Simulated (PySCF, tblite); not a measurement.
# C₄H₇FOSe: geometry, infrared bands and NMR shifts

What infrared bands and NMR shifts should C₄H₇FOSe (`C=C[C@@H](F)[Se@@](C)=O`) show?

The runs use tblite 0.8.0 and PySCF 2.14.0, with density-fitted response routines of our own; the level of theory stands in each step. All values are computed, except where a source is named. Atoms are numbered from 0 throughout.

## (1) Starting geometry

14 atoms, charge 0, multiplicity 1; geometry from: force field or distance geometry start.

Bonds of the start (Å): C0–C1 1.32, C1–C2 1.48, C2–F3 1.37, C2–Se4 1.93, Se4–C5 1.93, Se4–O6 1.65, C0–H7 1.08, C0–H8 1.08, C1–H9 1.11, C2–H10 1.11, C5–H11 1.11, C5–H12 1.11, C5–H13 1.11.

## (2) Optimising the geometry with GFN2-xTB

What the job is given:

```
{"job": {"kind": "relax", "xc": "GFN2-xTB", "basis": "xTB"}, "charge": 0, "multiplicity": 1}
C      2.517100     0.437200     0.503700
C      1.361900    -0.078400     0.868900
C      0.502700    -0.933100     0.027200
F      0.086100    -2.076000     0.648500
Se    -0.957500     0.138100    -0.653500
C     -2.547000     0.131100     0.437700
O     -0.504900     1.678300    -1.017200
H      2.954400     0.319000    -0.471300
H      3.061900     1.037500     1.218800
H      1.018400     0.113400     1.902900
H      1.093400    -1.248000    -0.856700
H     -2.681200     1.127400     0.912500
H     -2.498800    -0.608000     1.260700
H     -3.407000    -0.039000    -0.244200
```

The run is started by

```bash
> OMP_NUM_THREADS=1 python probes_run.py task.json out
```

One launch serves the whole session: the jobs run in the order shown.

Log:

```text
step      E/eV     max force
  0    -653.14857    3.866
  1    -653.45996    2.608
  2    -653.67797    1.217
  3    -653.72613    0.941
  4    -653.75404    0.482
  5    -653.77704    0.394
  6    -653.79256    0.441
  7    -653.81033    0.388
  8    -653.82531    0.378
  9    -653.83792    0.282
 10    -653.84757    0.255
 11    -653.85629    0.214
 12    -653.86472    0.299
 13    -653.87335    0.296
 14    -653.88181    0.348
 15    -653.89049    0.310
 16    -653.90020    0.253
 17    -653.91033    0.277
 18    -653.91892    0.266
 19    -653.92552    0.218
 20    -653.93178    0.173
 21    -653.93801    0.194
 22    -653.94293    0.196
 23    -653.94645    0.150
 24    -653.94900    0.116
 25    -653.95111    0.110
 26    -653.95300    0.098
 27    -653.95447    0.080
 28    -653.95567    0.071
 29    -653.95679    0.069
 30    -653.95771    0.065
 31    -653.95834    0.058
 32    -653.95887    0.065
 33    -653.95953    0.067
 34    -653.96051    0.077
 35    -653.96173    0.093
 36    -653.96292    0.093
 37    -653.96411    0.112
 38    -653.96560    0.105
 39    -653.96749    0.125
 40    -653.96938    0.121
 41    -653.97090    0.095
 42    -653.97214    0.081
 43    -653.97342    0.099
 44    -653.97507    0.116
 45    -653.97697    0.098
 46    -653.97875    0.102
 47    -653.98045    0.105
 48    -653.98240    0.120
 49    -653.98446    0.119
 50    -653.98638    0.112
 51    -653.98817    0.113
 52    -653.99022    0.123
 53    -653.99286    0.189
 54    -653.99688    0.161
 55    -654.00553    0.212
 56    -654.00772    0.292
 57    -654.01361    0.248
 58    -654.01740    0.131
 59    -654.02184    0.132
 60    -654.02446    0.133
 61    -654.02722    0.134
 62    -654.03008    0.117
 63    -654.03226    0.092
 64    -654.03324    0.138
 65    -654.03437    0.099
 66    -654.03525    0.068
 67    -654.03646    0.068
 68    -654.03697    0.058
 69    -654.03730    0.038
 70    -654.03748    0.031
 71    -654.03767    0.047
 72    -654.03788    0.053
 73    -654.03806    0.041
 74    -654.03818    0.021
 75    -654.03826    0.022
 76    -654.03833    0.025
 77    -654.03841    0.028
 78    -654.03850    0.026
 79    -654.03859    0.028
 80    -654.03869    0.032
 81    -654.03883    0.034
 82    -654.03899    0.035
 83    -654.03918    0.035
 84    -654.03937    0.040
 85    -654.03955    0.049
 86    -654.03974    0.033
 87    -654.03990    0.033
 88    -654.04004    0.032
 89    -654.04016    0.038
 90    -654.04027    0.041
 91    -654.04039    0.032
 92    -654.04050    0.028
 93    -654.04060    0.033
 94    -654.04070    0.032
 95    -654.04081    0.030
 96    -654.04092    0.017
 97    -654.04098    0.014
 98    -654.04100    0.012
 99    -654.04101    0.008
```

Along the way: (not every step is listed)

| step | energy from step 0 (eV) | largest force (eV/Å) |
| --- | --- | --- |
| 0 | 0.0000 | 3.8656 |
| 1 | -0.3114 | 2.6076 |
| 2 | -0.5294 | 1.2174 |
| 3 | -0.5776 | 0.9415 |
| 4 | -0.6055 | 0.4823 |
| 5 | -0.6285 | 0.3939 |
| 6 | -0.6440 | 0.4414 |
| 7 | -0.6618 | 0.3881 |
| 8 | -0.6767 | 0.3782 |
| 16 | -0.7516 | 0.2530 |
| 24 | -0.8004 | 0.1162 |
| 32 | -0.8103 | 0.0649 |
| 40 | -0.8208 | 0.1211 |
| 48 | -0.8338 | 0.1197 |
| 56 | -0.8591 | 0.2923 |
| 64 | -0.8847 | 0.1377 |
| 72 | -0.8893 | 0.0533 |
| 80 | -0.8901 | 0.0317 |
| 88 | -0.8915 | 0.0324 |
| 94 | -0.8921 | 0.0319 |
| 95 | -0.8922 | 0.0296 |
| 96 | -0.8924 | 0.0171 |
| 97 | -0.8924 | 0.0136 |
| 98 | -0.8924 | 0.0119 |
| 99 | -0.8924 | 0.0083 |

Close pairs (by a distance rule), those that changed most:

| bond | before (Å) | after (Å) | change (Å) |
| --- | --- | --- | --- |
| C2–Se4 | 1.935 | 2.066 | +0.131 |
| Se4–O6 | 1.646 | 1.597 | -0.049 |
| Se4–C5 | 1.928 | 1.966 | +0.038 |
| C1–H9 | 1.106 | 1.082 | -0.025 |
| C5–H11 | 1.112 | 1.088 | -0.024 |
| C5–H12 | 1.107 | 1.085 | -0.022 |
| C5–H13 | 1.111 | 1.089 | -0.022 |
| C2–H10 | 1.109 | 1.096 | -0.013 |

The final coordinates are the input of the step that follows.

## (3) Vibrational analysis with GFN2-xTB

What the job is given:

```
{"job": {"kind": "ir", "xc": "GFN2-xTB", "basis": "xTB"}, "charge": 0, "multiplicity": 1}
C      1.998357     0.711111     0.587176
C      1.109036    -0.203689     0.941863
C      0.495725    -1.126056    -0.027825
F     -0.109118    -2.196702     0.562708
Se    -0.980249    -0.119619    -1.064932
C     -2.080224     0.247947     0.522120
O     -0.286155     1.283158    -1.381754
H      2.356652     0.784528    -0.424860
H      2.393779     1.414968     1.297897
H      0.737607    -0.279826     1.954897
H      1.185260    -1.496337    -0.795058
H     -1.517016     0.933805     1.151627
H     -2.308373    -0.680988     1.034304
H     -2.995959     0.727224     0.179721
```

Log:

```text
mode    cm-1     km/mol
  1      37.3      8.56
  2      97.7      2.13
  3     138.9      6.20
  4     150.7      5.54
  5     190.8      0.39
  6     227.9     13.34
  7     250.2      4.67
  8     270.7     11.97
  9     335.9      0.76
 10     440.9     10.64
 11     504.7      7.46
 12     543.1     49.10
 13     672.5      5.26
 14     813.6     40.91
 15     827.8     33.68
 16     858.9    159.23
 17     894.8     15.14
 18     911.9      7.81
 19    1002.0     34.32
 20    1045.9     20.76
 21    1075.8     67.52
 22    1142.6     11.97
 23    1226.9      8.08
 24    1251.1      0.47
 25    1285.0      9.97
 26    1396.4      4.98
 27    1404.3      7.51
 28    1420.9      6.25
 29    1678.2      3.36
 30    2908.9     13.27
 31    3002.3      1.53
 32    3012.6      2.20
 33    3049.7      2.57
 34    3070.1     13.56
 35    3116.9      3.16
 36    3149.0     18.62
```

The strongest bands and the atoms that carry them (share of the mass-weighted mode):

| cm⁻¹ | km/mol | atoms |
| --- | --- | --- |
| 543 | 49.1 | C5 69 %, Se4 16 % |
| 814 | 40.9 | H13 47 %, H12 17 %, C5 15 %, H11 15 % |
| 828 | 33.7 | H11 42 %, H12 34 %, C5 17 % |
| 859 | 159.2 | O6 83 %, Se4 15 % |
| 1002 | 34.3 | H9 51 %, H7 40 % |
| 1046 | 20.8 | H10 48 %, C2 27 % |
| 1076 | 67.5 | C2 40 %, H10 29 %, F3 23 % |
| 3149 | 18.6 | H8 48 %, H7 41 % |

## (4) NMR shieldings: PBE0/pcSseg-1

Same as in step 3 but for these lines:

```diff
@@ -1,2 +1,2 @@
-{"job": {"kind": "ir", "xc": "GFN2-xTB", "basis": "xTB"}, "charge": 0, "multiplicity": 1}
+{"job": {"kind": "nmr", "xc": "PBE0", "basis": "pcSseg-1"}, "charge": 0, "multiplicity": 1}
 C      1.998357     0.711111     0.587176
```

Method: GIAO PBE0/pcSseg-1 NMR shielding, non-relativistic, gas phase.

Log:

```text
coarse grid: 55840 points
cycle   1  E = -2731.9773316957  dE =  2.893e-02  |g| = 1.303e+00  |ddm| = 3.595e+00
cycle   2  E = -2729.7148533294  dE =  2.262e+00  |g| = 3.271e+00  |ddm| = 4.435e+00
cycle   3  E = -2732.1377941064  dE = -2.423e+00  |g| = 6.269e-01  |ddm| = 4.195e+00
cycle   4  E = -2732.2138608760  dE = -7.607e-02  |g| = 2.358e-01  |ddm| = 7.749e-01
cycle   5  E = -2732.2231319322  dE = -9.271e-03  |g| = 5.559e-02  |ddm| = 2.409e-01
cycle   6  E = -2732.2237132201  dE = -5.813e-04  |g| = 1.761e-02  |ddm| = 5.319e-02
cycle   7  E = -2732.2237715677  dE = -5.835e-05  |g| = 5.739e-03  |ddm| = 1.724e-02
cycle   8  E = -2732.2237801832  dE = -8.615e-06  |g| = 1.098e-03  |ddm| = 8.070e-03
final grid: 118328 points
cycle   9  E = -2732.2237093274  dE =  3.404e-07  |g| = 1.885e-03  |ddm| = 3.510e-03
cycle  10  E = -2732.2237069550  dE =  2.372e-06  |g| = 3.916e-03  |ddm| = 4.577e-03
cycle  11  E = -2732.2237100347  dE = -3.080e-06  |g| = 4.779e-04  |ddm| = 3.301e-03
cycle  12  E = -2732.2237100835  dE = -4.886e-08  |g| = 5.944e-05  |ddm| = 4.690e-04
cycle  13  E = -2732.2237100843  dE = -7.358e-10  |g| = 1.792e-05  |ddm| = 5.619e-05
converged SCF energy = -2732.2237100843

GIAO shielding tensors (ppm)
atom      isotropic    diamagn.    paramagn.     s11        s22        s33       span
  0 C       57.779     253.905    -196.126    -51.886     51.430    173.794    225.681
  1 C       57.037     256.908    -199.872    -48.461     72.341    147.231    195.692
  2 C       73.641     247.753    -174.111     43.980     69.717    107.227     63.246
  3 F      387.282     473.347     -86.066    362.799    395.157    403.889     41.090
  4 Se     921.965    2993.657   -2071.692    580.902    809.065   1375.930    795.028
  5 C      154.749     251.353     -96.603    122.145    148.394    193.709     71.564
  6 O      212.124     403.271    -191.147      9.748    218.294    408.330    398.582
  7 H       26.372      31.385      -5.014     21.419     25.012     32.685     11.266
  8 H       25.815      29.236      -3.421     23.030     25.291     29.122      6.092
  9 H       25.602      31.813      -6.211     23.207     25.733     27.865      4.658
 10 H       25.892      30.780      -4.887     23.190     25.760     28.726      5.537
 11 H       29.855      31.027      -1.172     25.004     29.361     35.198     10.194
 12 H       29.931      30.300      -0.370     24.902     27.656     37.234     12.331
 13 H       29.501      28.611       0.890     25.416     26.825     36.263     10.847
```

Run time: 57 s. Hardware: 1 thread of Arm Neoverse N1, shared host; peak memory 0.85 GiB.

The references, computed at this level on geometries of the same kind, shield at (ppm): 1H TMS 31.72, 13C TMS 186.9, 19F CFCl3 170.9, 17O H2O 336.1, 77Se Me2Se 1758. Their shielding less the atom's gives the shift. The references are single molecules in the gas phase, so shifts against H2O, NH3, PH3, H3PO4 or CFCl3 are not on the usual liquid scales and can be off by tens of ppm. Atoms listed in one row are averaged.

| atoms | environment | σ (ppm) | δ (ppm) |
| --- | --- | --- | --- |
| C1 | alkene CH | 57.0 | 129.9 |
| C0 | terminal =CH2 carbon | 57.8 | 129.1 |
| C2 | allylic sp3 CH bonded to F and Se | 73.6 | 113.3 |
| C5 | methyl carbon bonded to Se | 154.7 | 32.2 |
| H9 | hydrogen on an alkene CH | 25.60 | 6.12 |
| H8 | hydrogen on a terminal =CH2 carbon | 25.81 | 5.90 |
| H10 | hydrogen on an allylic sp3 CH bonded to F and Se | 25.89 | 5.82 |
| H7 | hydrogen on a terminal =CH2 carbon | 26.37 | 5.35 |
| H11, H12, H13 | hydrogen on a methyl carbon bonded to Se | 29.76 | 1.95 |
| F3 | fluorine on an sp3 carbon | 387.3 | -216.3 |
| Se4 | selenium bonded to 2 C, O | 922 | 836 |
| O6 | oxygen bonded to Se | 212.1 | 124.0 |

Charges from the same density, by scheme (e):

| atoms | Mulliken | IAO | Hirshfeld | ESP fit |
| --- | --- | --- | --- | --- |
| C0 | -0.08 | -0.28 | -0.08 | -0.50 |
| C1 | -0.25 | -0.18 | -0.07 | -0.04 |
| C2 | 0.12 | 0.02 | 0.04 | -0.05 |
| F3 | -0.31 | -0.30 | -0.10 | -0.17 |
| Se4 | 0.61 | 1.11 | 0.40 | 0.34 |
| C5 | -0.37 | -0.61 | -0.15 | -0.47 |
| O6 | -0.70 | -0.90 | -0.39 | -0.44 |

Mayer bond orders: C0–C1 1.90, C1–C2 1.02, C2–F3 0.86, C2–Se4 0.81, Se4–C5 0.94, Se4–O6 1.54.

The fields below are evaluated on a grid from the run's orbitals.

Frontier orbitals at PBE0/pcSseg-1, with the share of their density that lies nearest to each atom:

| orbital | energy (eV) | lies on |
| --- | --- | --- |
| HOMO | -6.78 | O6 49 %; Se4 23 %; C2 10 % |
| LUMO | -0.83 | Se4 24 %; C0 22 %; C1 14 % |

ELF in a plane through or near 5 of the atoms.

Ten even steps from ' ' (0.00) to '@' (1.00):
```
                                                        
                                                        
                                                        
                                                        
              ..                                        
          ..**%%##==..          ..--..                  
          **@@@@@@%%==--::    ::@@@@%%--::==--          
          ++@@@@@@%%++++==    --@@@@@@**++####--        
          --##@@**==####**::  ::@@@@%%****%%##--        
          ..==****##%%==**--    ==**====**==::          
          ::++##%%@@::@@====..  ..++@@@@@@**..          
          ..++**####****##--..    --@@@@@@@@--          
            ::======++++--::::::    ++@@@@%%..          
                ........::**##%%++    ..==..            
                      ..**%%##%%##::                    
                      ..**%%%%##==..                    
                        ::----::                        
                                                        
                                                        
                                                        
```
The map spans 11.1 Å across and 9.6 Å up, centred on the molecule. Atoms in the plane (x, y in Å): C1 (-1.1, -0.2), F3 (0.2, -2.2), H8 (-2.5, 1.3), H11 (1.5, 1.0), H12 (2.3, -0.5).

log10 of the density (e/Å³) in the same plane.

Values, 10 rows by 14 columns:
```
-4.0 -4.0 -4.0 -4.0 -4.0 -4.0 -4.0 -4.0 -4.0 -4.0 -4.0 -4.0 -4.0 -4.0
-4.0 -4.0 -4.0 -4.0 -4.0 -4.0 -4.0 -4.0 -4.0 -4.0 -4.0 -4.0 -4.0 -4.0
-4.0 -4.0 -3.5 -2.5 -2.2 -2.5 -3.0 -3.4 -2.9 -2.7 -2.8 -3.3 -4.0 -4.0
-4.0 -3.7 -2.4 -0.9 -0.3 -1.0 -1.7 -2.1 -1.1 -0.8 -1.2 -1.8 -3.0 -4.0
-4.0 -3.4 -2.1 -0.6  0.3 -0.1 -0.8 -1.5 -0.3  0.2 -0.2 -1.1 -2.6 -3.9
-4.0 -3.6 -2.4 -1.2 -0.2  0.4  0.1 -0.9 -1.0  0.1  0.0 -1.4 -2.8 -4.0
-4.0 -4.0 -3.2 -2.1 -1.3 -0.7 -0.3 -0.4 -1.1 -1.1 -1.1 -2.1 -3.5 -4.0
-4.0 -4.0 -4.0 -3.4 -2.5 -1.9 -0.3  1.0 -0.3 -2.2 -3.0 -3.6 -4.0 -4.0
-4.0 -4.0 -4.0 -4.0 -3.9 -3.1 -1.5 -1.0 -1.7 -3.4 -4.0 -4.0 -4.0 -4.0
-4.0 -4.0 -4.0 -4.0 -4.0 -4.0 -4.0 -3.8 -4.0 -4.0 -4.0 -4.0 -4.0 -4.0
```
The map spans 11.1 Å across and 9.6 Å up, centred on the molecule. Atoms in the plane (x, y in Å): C1 (-1.1, -0.2), F3 (0.2, -2.2), H8 (-2.5, 1.3), H11 (1.5, 1.0), H12 (2.3, -0.5).

On the surface of density 0.002 e/bohr³ the electrostatic potential runs from -2.05 V near O6 to 1.23 V near H10.

## (5) Summary of results

| quantity | value |
| --- | --- |
| strongest single infrared mode (GFN2-xTB) | 859 cm⁻¹, 159 km/mol |
| zero-point energy (GFN2-xTB) | 62.1 kcal/mol |
| 13C shifts against TMS (PBE0/pcSseg-1) | 129.9, 129.1, 113.3, 32.2 ppm |
| 1H shifts against TMS (PBE0/pcSseg-1, means over atoms taken as alike) | 6.12, 5.90, 5.82, 5.35, 1.95 ppm |
| 19F shifts against CFCl3 (PBE0/pcSseg-1) | -216.3 ppm |
| 77Se shifts against Me2Se (PBE0/pcSseg-1) | 836 ppm |
| 17O shifts against H2O (PBE0/pcSseg-1) | 124.0 ppm |
| surface potential, least and greatest | -2.05 V and 1.23 V |

In words: Relaxing lowered the energy by 0.892 eV in 99 steps; the close pair that moved most is C2–Se4, from 1.935 to 2.066 Å. No mode is imaginary among the 36: a minimum at this level. The strongest single mode, at 859 cm⁻¹, moves mainly O6. Unscaled tight-binding wavenumbers are off by several per cent, some by more. Its intensities can rank the bands wrongly. C1 (alkene CH) lies farthest downfield among carbon, at 129.9 ppm; as expected for a trigonal carbon in a double bond. H9 (hydrogen on an alkene CH) lies farthest downfield among hydrogen, at 6.12 ppm; olefinic region. At PBE0/pcSseg-1: The largest span, 795 ppm, is at Se4, where the paramagnetic term is -2072 ppm. By nearest atom (PBE0/pcSseg-1), the HOMO sits on O6 49 %; Se4 23 % and the LUMO on Se4 24 %; C0 22 %. Spin-orbit coupling is left out, which matters for shieldings and couplings at and beside the heavy atoms.
